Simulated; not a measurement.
# Mn3SnN: the cost of one run

Computed with an electronic-structure code (DFT PBE, scalar-relativistic, plane waves, PAW, unless a step's input says otherwise).

1 further run of the same task is left out (it didn't finish).

### Step 1. The system as given

It takes space group Pm-3m (No. 221, cubic). Conventional cell: a = 4.060 Å, b = 4.060 Å, c = 4.060 Å, α = 90.00°, β = 90.00°, γ = 90.00°. Around Mn (site symmetry 4/mmm) lie 2 N at 2.03 Å. Around Sn (site symmetry m-3m) lie 12 Mn at 2.87 Å. Around N (site symmetry m-3m) lie 6 Mn at 2.03 Å.

As a file:

```xyz
5
Lattice="4.0600 0.0000 0.0000 0.0000 4.0600 0.0000 0.0000 0.0000 4.0600" Properties=species:S:1:pos:R:3 pbc="T T T"
Mn    0.0000    2.0300    2.0300
Mn    2.0300    0.0000    2.0300
Mn    2.0300    2.0300    0.0000
Sn    0.0000    0.0000    0.0000
N     2.0300    2.0300    2.0300
```

### Step 2. Single point

input.yaml reads:

```yaml
crystal:
  lattice:
    - [4.06, 0.0, 0.0]
    - [0.0, 4.06, 0.0]
    - [0.0, 0.0, 4.06]
  atoms:
    - { symbol: Mn, position: [0.0, 0.5, 0.5], spin: 4.0 }
    - { symbol: Mn, position: [0.5, 0.0, 0.5], spin: 4.0 }
    - { symbol: Mn, position: [0.5, 0.5, 0.0], spin: 4.0 }
    - { symbol: Sn, position: [0.0, 0.0, 0.0] }
    - { symbol: "N", position: [0.5, 0.5, 0.5] }
basis:
  ecutwfc: 420
kpoints:
  mp_grid: { grid: [4, 4, 4] }
hamiltonian:
  xc: pbe
scf:
  occupations: { method: gaussian, width: 0.1 }
output:
  forces: true
  stress: true
  eigenvalues: true
  populations: true
magnetization:
  spin_polarized: true
```

Run with:

```
$ dft run input.yaml --threads 1 --pin off --max-ram 2560MiB --backend cpu --events-out ev --progress --plain --runs-dir out
```

What time and memory should one allow on 1 thread of Arm Neoverse V1, shared host?

About 19 s, with a peak of 0.47 GiB.
